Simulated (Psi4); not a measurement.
# B2O2 (diboron dioxide) at PBE/aug-pcseg-1 (sweep point 2)

What is the vertical ionisation energy of B2O2 (diboron dioxide) at PBE/aug-pcseg-1 (sweep point 2)? 

The results are computed with Psi4 1.11.

### Step 1. Starting point

B2O2: 4 atoms, total charge 0, spin state singlet. As SMILES, `O=BB=O`. The shape is that of a PBE0-D4/def2-TZVP optimisation.

Bond lengths: O1–B2 1.197 Å, B2–B3 1.640 Å, B3–O4 1.197 Å. Angles: O1–B2–B3 180.0°, B2–B3–O4 180.0°.

### Step 2. The energy at PBE/aug-pcseg-1 (sweep point 2)

The input, calc.py:

```python
import psi4

psi4.set_memory(1600000000)
psi4.set_num_threads(1)
psi4.set_output_file('run.log', False)

molecule = psi4.geometry("""
0 1
O     -0.743090     0.459760     1.817650
B     -0.302300     0.187070     0.739120
B      0.302150    -0.186920    -0.739220
O      0.743230    -0.459920    -1.817550
symmetry c1
""")

options = {'puream': True, 'scf_type': 'pk', 'dft_radial_points': 99, 'dft_spherical_points': 590}
psi4.set_options(options)

energy_value, wavefunction = psi4.energy("pbe/aug-pcseg-1", molecule=molecule, return_wfn=True)
print(f'pbe/aug-pcseg-1 energy: {energy_value:.10f} Eh')
```

Run with:

```console
$ python calc.py
```

run.log:

```text
[...]
  Running in c1 symmetry.
[...]
  Nuclear repulsion =   66.762222931000380
[...]
  Multiplicity = 1
[...]
  Nalpha       = 13
  Nbeta        = 13
[...]
    Number of basis functions: 92
[...]
   @RKS iter   1:  -199.58004506512356   -5.24904e-01   1.09578e-02 ADIIS/DIIS
[...]
   @RKS iter   9:  -199.97965380223289   -6.43163e-08   1.95557e-07 DIIS
[...]
    Orbital Energies [Eh]
    ---------------------
    Doubly Occupied:
       1A    -18.792519     2A    -18.792483     3A     -6.580419
       4A     -6.579995     5A     -0.945540     6A     -0.945403
       7A     -0.488087     8A     -0.403138     9A     -0.390915
      10A     -0.369777    11A     -0.369777    12A     -0.349931
      13A     -0.349931
[...]
  @RKS Final Energy:  -199.97965380223289
   => Energetics <=
    Nuclear Repulsion Energy =             66.7622229310003803
    One-Electron Energy =                -404.8722187771186327
    Two-Electron Energy =                 163.1452816182077754
    DFT Exchange-Correlation Energy =     -25.0149395743224190
    Empirical Dispersion Energy =           0.0000000000000000
    VV10 Nonlocal Energy =                  0.0000000000000000
    Total Energy =                       -199.9796538022328889
[...]
 Multipole Moments:
 ------------------------------------------------------------------------------------
     Multipole            Electronic (a.u.)      Nuclear  (a.u.)        Total (a.u.)
 ------------------------------------------------------------------------------------
 L = 1.  Multiply by 2.5417464519 to convert [e a0] to [Debye]
 Dipole X            :         -0.0003862            0.0001644           -0.0002218
 Dipole Y            :          0.0004130           -0.0001757            0.0002373
 Dipole Z            :         -0.0002679            0.0001134           -0.0001546
 Magnitude           :                                                    0.0003597
[...]
```

The script printed:

```text
pbe/aug-pcseg-1 energy: -199.9796538022 Eh
```

Run time: 12 s. Hardware: 1 thread of Intel Xeon at 2.70GHz, shared host; peak memory 0.89 GiB.

### Step 3. The doublet cation, same level

The input, job.py:

```python
import psi4

psi4.set_memory('1600 MB')
psi4.set_num_threads(1)
psi4.set_output_file('psi4.out', False)

mol = psi4.geometry("""
1 2
O     -0.743090     0.459760     1.817650
B     -0.302300     0.187070     0.739120
B      0.302150    -0.186920    -0.739220
O      0.743230    -0.459920    -1.817550
symmetry c1
""")

psi4.set_options({
    'basis': 'aug-pcseg-1',
    'reference': 'uks',
    'puream': True,
    'scf_type': 'pk',
    'dft_radial_points': 99,
    'dft_spherical_points': 590,
    'maxiter': 100,
})

result, w = psi4.energy("pbe", return_wfn=True)
print(f'pbe energy: {result:.10f} Eh')
```

Run with:

```console
$ python job.py
```

psi4.out:

```text
[...]
  Running in c1 symmetry.
[...]
  Nuclear repulsion =   66.762222931000380
[...]
  Multiplicity = 2
[...]
  Nalpha       = 13
  Nbeta        = 12
[...]
    Number of basis functions: 92
[...]
   @UKS iter   1:  -199.33340669718129   -2.78266e-01   6.98557e-03 DIIS/ADIIS
[...]
   @UKS iter  12:  -199.49551436593086   -4.37722e-08   3.52535e-07 DIIS
[...]
   @S^2 Observed:                7.600651448E-01
[...]
    Orbital Energies [Eh]
    ---------------------
    Alpha Occupied:
       1A    -19.113243     2A    -19.113206     3A     -6.885945
       4A     -6.885520     5A     -1.263624     6A     -1.263256
       7A     -0.761618     8A     -0.694176     9A     -0.684562
      10A     -0.681795    11A     -0.671717    12A     -0.655722
      13A     -0.639857
    Alpha Virtual:
      14A     -0.398142    15A     -0.385422    16A     -0.245791
      17A     -0.205691    18A     -0.192528    19A     -0.191174
      20A     -0.117753    21A     -0.115604    22A     -0.096540
      23A     -0.079873    24A     -0.079855    25A     -0.078249
[...]
  @UKS Final Energy:  -199.49551436593086
   => Energetics <=
    Nuclear Repulsion Energy =             66.7622229310003803
    One-Electron Energy =                -397.0627633775820868
    Two-Electron Energy =                 155.4810061808127557
    DFT Exchange-Correlation Energy =     -24.6759801001619223
    Empirical Dispersion Energy =           0.0000000000000000
    VV10 Nonlocal Energy =                  0.0000000000000000
    Total Energy =                       -199.4955143659308590
[...]
 Multipole Moments:
 ------------------------------------------------------------------------------------
     Multipole            Electronic (a.u.)      Nuclear  (a.u.)        Total (a.u.)
 ------------------------------------------------------------------------------------
 L = 1.  Multiply by 2.5417464519 to convert [e a0] to [Debye]
 Dipole X            :         -0.0004306            0.0001644           -0.0002663
 Dipole Y            :          0.0004591           -0.0001757            0.0002834
 Dipole Z            :         -0.0002558            0.0001134           -0.0001425
 Magnitude           :                                                    0.0004141
[...]
```

On the terminal:

```text
pbe energy: -199.4955143659 Eh
```

Run time: 25 s. Hardware: 1 thread of Intel Xeon at 2.70GHz, shared host; peak memory 0.89 GiB.

### Step 4. Outcome

At PBE/aug-pcseg-1 (sweep point 2):

| quantity | value |
| --- | --- |
| singlet B2O2: total energy | -199.97965 Eh |
| singlet B2O2: dipole moment | 0.00 D |
| singlet B2O2: HOMO energy | -9.52 eV |
| singlet B2O2: LUMO energy | -3.32 eV |
| singlet B2O2: HOMO–LUMO gap | 6.21 eV |
| doublet cation: total energy | -199.49551 Eh |
| doublet cation: HOMO energy (highest over α and β) | -17.10 eV |
| doublet cation: LUMO energy (lowest over α and β) | -16.86 eV |
| doublet cation: ⟨S²⟩ | 0.760 |
| vertical ionisation energy (to the doublet cation) | 13.174 eV |

The vertical ionisation energy comes to 13.17 eV (1271 kJ/mol). The negative HOMO energy of the first species, 9.52 eV, lies 3.65 eV below that difference.
